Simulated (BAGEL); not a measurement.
# CHClFNSi (SMILES FC1=N[SiH]1Cl), step by step

Aim: the energy (HF/def2-SVP), then a single-point energy (NEVPT2(2,2)/def2-SVP) of CHClFNSi. 

The calculation is run with BAGEL 1.2.2.

1 further run of the same task is left out (set aside as unsound or not needed).

## (1) The molecule

CHClFNSi has 6 atoms, charge 0, and is taken as a singlet. SMILES: `FC1=N[SiH]1Cl`. The Si4–Cl5 distance was set to 4.653 Å, away from the relaxed value. At this shape a bond of the SMILES string is far longer than usual.

Bond lengths: F1–C2 1.310 Å, C2–N3 1.270 Å, C2–Si4 1.756 Å, N3–Si4 1.774 Å, Si4–H6 1.469 Å. Angles: F1–C2–N3 128.1°, F1–C2–Si4 162.2°, N3–C2–Si4 69.7°, C2–N3–Si4 68.1°, C2–Si4–N3 42.2°, C2–Si4–H6 125.2°, N3–Si4–H6 120.9°.

## (2) A single-point energy at HF/def2-SVP (density fitting with svp-jkfit) (run 1)

The input, job.json:

```json
{ "bagel": [

{
  "title": "molecule",
  "basis": "svp",
  "df_basis": "svp-jkfit",
  "angstrom": false,
  "geometry": [
    { "atom": "F", "xyz": [  1.01599424, -7.93950857,  2.11270625 ] },
    { "atom": "C", "xyz": [  1.12616528, -5.60078352,  2.91886341 ] },
    { "atom": "N", "xyz": [  3.06067791, -4.36868208,  3.62392023 ] },
    { "atom": "Si", "xyz": [  0.27484366, -2.50749082,  3.76338202 ] },
    { "atom": "Cl", "xyz": [ -0.99342902,  3.91211102, -2.10987922 ] },
    { "atom": "H", "xyz": [ -0.82063058, -1.75878133,  6.20226255 ] }
  ]
},
{ "title": "hf" },
{ "title": "print", "file": "orbitals.molden", "orbitals": true }

]}
```

On the command line:

```bash
$ BAGEL_NUM_THREADS=1 BAGEL job.json > job.out
```

What it wrote:

```text
* using 1 threads per process

  ===============================================================
  ===============================================================

  *** Geometry ***

  { "atom" : "F", "xyz" : [      1.015994,     -7.939509,      2.112706 ] },
  { "atom" : "C", "xyz" : [      1.126165,     -5.600784,      2.918863 ] },
  { "atom" : "N", "xyz" : [      3.060678,     -4.368682,      3.623920 ] },
  { "atom" : "Si", "xyz" : [      0.274844,     -2.507491,      3.763382 ] },
  { "atom" : "Cl", "xyz" : [     -0.993429,      3.912111,     -2.109879 ] },
  { "atom" : "H", "xyz" : [     -0.820631,     -1.758781,      6.202263 ] },

  Number of auxiliary basis functions:      503

  Since a DF basis is specified, we compute 2- and 3-index integrals:
    o Being stored without compression. Storage requirement is 0.028 GB

  Number of basis functions:       83
  Number of electrons      :       54

    * METHOD: MOLECULE                             0.15

  *** RHF ***

  === Nuclear Repulsion ===
   199.9006456530

      * DIIS with orbital gradients will be used.

  === RHF iteration (svp) ===
      0       -939.81503120          0.01940481           0.06
      1       -939.44358147          0.02026368           0.06
      2       -940.02185971          0.00643216           0.05
      3       -940.06590595          0.00347782           0.05
      4       -940.09654322          0.00137516           0.05
      5       -940.10917342          0.00105408           0.05
      6       -940.11267163          0.00093079           0.05
      7       -940.11351993          0.00042242           0.05
      8       -940.11386975          0.00009804           0.05
      9       -940.11388682          0.00004825           0.05
     10       -940.11389034          0.00002627           0.05
     11       -940.11389430          0.00002091           0.05
     12       -940.11389818          0.00001510           0.05
     13       -940.11389967          0.00001223           0.05
     14       -940.11390208          0.00001001           0.05
     15       -940.11390542          0.00000528           0.05
     16       -940.11390597          0.00000319           0.05
     17       -940.11390607          0.00000162           0.05
     18       -940.11390608          0.00000089           0.05
     19       -940.11390609          0.00000061           0.05
     20       -940.11390609          0.00000041           0.05
     21       -940.11390609          0.00000017           0.05
     22       -940.11390609          0.00000013           0.05
     23       -940.11390609          0.00000011           0.05
     24       -940.11390609          0.00000009           0.05
     25       -940.11390609          0.00000007           0.05
     26       -940.11390609          0.00000007           0.05
     27       -940.11390609          0.00000004           0.05
     28       -940.11390609          0.00000002           0.05
     29       -940.11390609          0.00000001           0.05
     30       -940.11390609          0.00000001           0.05
    * SCF iteration converged.

    * Permanent dipole moment:
           (    0.195815,     2.410359,    -2.912657) a.u.

    * METHOD: HF                                   1.64

    * METHOD: PRINT                                0.01

  ===============================================================
```

Run time: 2 s. Hardware: 1 thread of AMD EPYC 9R45 (Zen 5), shared host; peak memory 0.15 GiB.

## (3) A single-point energy at NEVPT2(2,2)/def2-SVP (density fitting with svp-jkfit) (run 2)

The input, job.json:

```json
{ "bagel": [

{
  "title": "molecule",
  "basis": "svp",
  "df_basis": "svp-jkfit",
  "geometry": [
    { "atom": "F", "xyz": [     1.01599424,    -7.93950857,     2.11270625 ] },
    { "atom": "C", "xyz": [     1.12616528,    -5.60078352,     2.91886341 ] },
    { "atom": "N", "xyz": [     3.06067791,    -4.36868208,     3.62392023 ] },
    { "atom": "Si", "xyz": [     0.27484366,    -2.50749082,     3.76338202 ] },
    { "atom": "Cl", "xyz": [    -0.99342902,     3.91211102,    -2.10987922 ] },
    { "atom": "H", "xyz": [    -0.82063058,    -1.75878133,     6.20226255 ] }
  ]
},

{ "title": "hf" },

{ "title": "casscf", "nstate": 1, "nact": 2, "nclosed": 26, "active": [27, 28], "maxiter": 200, "natocc": true },

{ "title": "nevpt2", "nstate": 1, "nact": 2, "nclosed": 26, "active": [27, 28], "maxiter": 200, "natocc": true, "ncore": 13 },

{ "title": "print", "file": "orbitals.molden", "orbitals": true }

]}
```

On the command line:

```bash
$ BAGEL_NUM_THREADS=1 BAGEL job.json > job.out
```

What it wrote:

```text
* using 1 threads per process

  ===============================================================
  ===============================================================

  *** Geometry ***

  { "atom" : "F", "xyz" : [      1.015994,     -7.939509,      2.112706 ] },
  { "atom" : "C", "xyz" : [      1.126165,     -5.600784,      2.918863 ] },
  { "atom" : "N", "xyz" : [      3.060678,     -4.368682,      3.623920 ] },
  { "atom" : "Si", "xyz" : [      0.274844,     -2.507491,      3.763382 ] },
  { "atom" : "Cl", "xyz" : [     -0.993429,      3.912111,     -2.109879 ] },
  { "atom" : "H", "xyz" : [     -0.820631,     -1.758781,      6.202263 ] },

  Number of auxiliary basis functions:      503

  Since a DF basis is specified, we compute 2- and 3-index integrals:
    o Being stored without compression. Storage requirement is 0.028 GB

  Number of basis functions:       83
  Number of electrons      :       54

    * METHOD: MOLECULE                             0.15

  *** RHF ***

  === Nuclear Repulsion ===
   199.9006456530

      * DIIS with orbital gradients will be used.

  === RHF iteration (svp) ===
      0       -939.81503120          0.01940481           0.06
      1       -939.44358147          0.02026368           0.05
      2       -940.02185971          0.00643216           0.05
      3       -940.06590595          0.00347782           0.05
      4       -940.09654322          0.00137516           0.05
      5       -940.10917342          0.00105408           0.05
      6       -940.11267163          0.00093079           0.05
      7       -940.11351993          0.00042242           0.05
      8       -940.11386975          0.00009804           0.05
      9       -940.11388682          0.00004825           0.05
     10       -940.11389034          0.00002627           0.05
     11       -940.11389430          0.00002091           0.05
     12       -940.11389818          0.00001510           0.05
     13       -940.11389967          0.00001223           0.05
     14       -940.11390208          0.00001001           0.05
     15       -940.11390542          0.00000528           0.05
     16       -940.11390597          0.00000319           0.05
     17       -940.11390607          0.00000162           0.05
     18       -940.11390608          0.00000089           0.05
     19       -940.11390609          0.00000061           0.05
     20       -940.11390609          0.00000041           0.05
     21       -940.11390609          0.00000017           0.05
     22       -940.11390609          0.00000013           0.05
     23       -940.11390609          0.00000011           0.05
     24       -940.11390609          0.00000009           0.05
     25       -940.11390609          0.00000007           0.05
     26       -940.11390609          0.00000007           0.05
     27       -940.11390609          0.00000004           0.05
     28       -940.11390609          0.00000002           0.05
     29       -940.11390609          0.00000001           0.05
     30       -940.11390609          0.00000001           0.05
    * SCF iteration converged.

    * Permanent dipole moment:
           (    0.195815,     2.410359,    -2.912657) a.u.

    * METHOD: HF                                   1.66

  ---------------------------
      CASSCF calculation
  ---------------------------

    ==== Active orbitals : =====
         Orbital 27
         Orbital 28
    ============================

    * nstate   :      1
    * nclosed  :     26
    * nact     :      2
    * nvirt    :     55
  === CASSCF iteration (svp) ===

    * Using the second-order algorithm

      0  0      -940.20733448     1.02e-02      0.01

      1  0      -940.22854357     4.01e-04      0.33

      2  0      -940.22864476     1.86e-04      0.36

      3  0      -940.22865205     2.66e-05      0.45

      4  0      -940.22865320     1.26e-05      0.35

      5  0      -940.22865348     6.12e-06      0.43

      6  0      -940.22865355     3.22e-06      0.34

      7  0      -940.22865358     1.76e-06      0.41

      8  0      -940.22865358     9.70e-07      0.34

      9  0      -940.22865358     5.42e-07      0.42

     10  0      -940.22865359     3.03e-07      0.34

     11  0      -940.22865359     1.71e-07      0.41

     12  0      -940.22865359     9.61e-08      0.32

     13  0      -940.22865359     5.42e-08      0.42

     14  0      -940.22865359     3.05e-08      0.32

     15  0      -940.22865359     1.72e-08      0.39

     16  0      -940.22865359     9.71e-09      0.30

    * Second-order optimization converged. *

     guess   0:   closed 1.                   open ..

  === FCI iteration ===

      0  0      -940.07400616     9.60e-02      0.00
      1  0      -940.20835881     3.38e-02      0.00
      2  0 *    -940.22865359     3.84e-16      0.00

     * ci vector, state   0, <S^2> = 0.0000
       2.     0.7459413752
       .2    -0.6660116100

    * METHOD: CASSCF                               6.06

    * freezing 13 orbitals

  === DF-NEVPT2 calculation ===

    * 3-index integral transformation done
    * assembly done

      NEVPT2 correlation energy:   -0.6561709395      0.11

          (+0)     -0.5760698220
          (+0)'    -0.0116701182
          (+1)     -0.0211076414
          (+1)'    -0.0000000000
          (+2)     -0.0000262032
          (-1)     -0.0472554091
          (-1)'     0.0000000000
          (-2)     -0.0000417457

      NEVPT2 total energy:       -940.8848245249

    * METHOD: NEVPT2                               0.20

    * METHOD: PRINT                                0.01

  ===============================================================
```

It took 8.4 s on 1 thread of AMD EPYC 9R45 (Zen 5), shared host; peak memory 0.15 GiB.

## (4) What came out

| quantity | value |
| --- | --- |
| run 1, HF/def2-SVP: total energy | -940.11391 Eh |
| run 1, HF/def2-SVP: dipole moment | 9.62 D |
| run 1, HF/def2-SVP: HOMO energy | -8.05 eV |
| run 1, HF/def2-SVP: LUMO energy | -3.89 eV |
| run 1, HF/def2-SVP: HOMO–LUMO gap | 4.16 eV |
| run 2, NEVPT2(2,2)/def2-SVP: total energy | -940.88482 Eh |

In words: One bond (run 1, HF/def2-SVP) is far stretched, which a spin-restricted single reference describes badly; a broken-symmetry solution may lie lower.
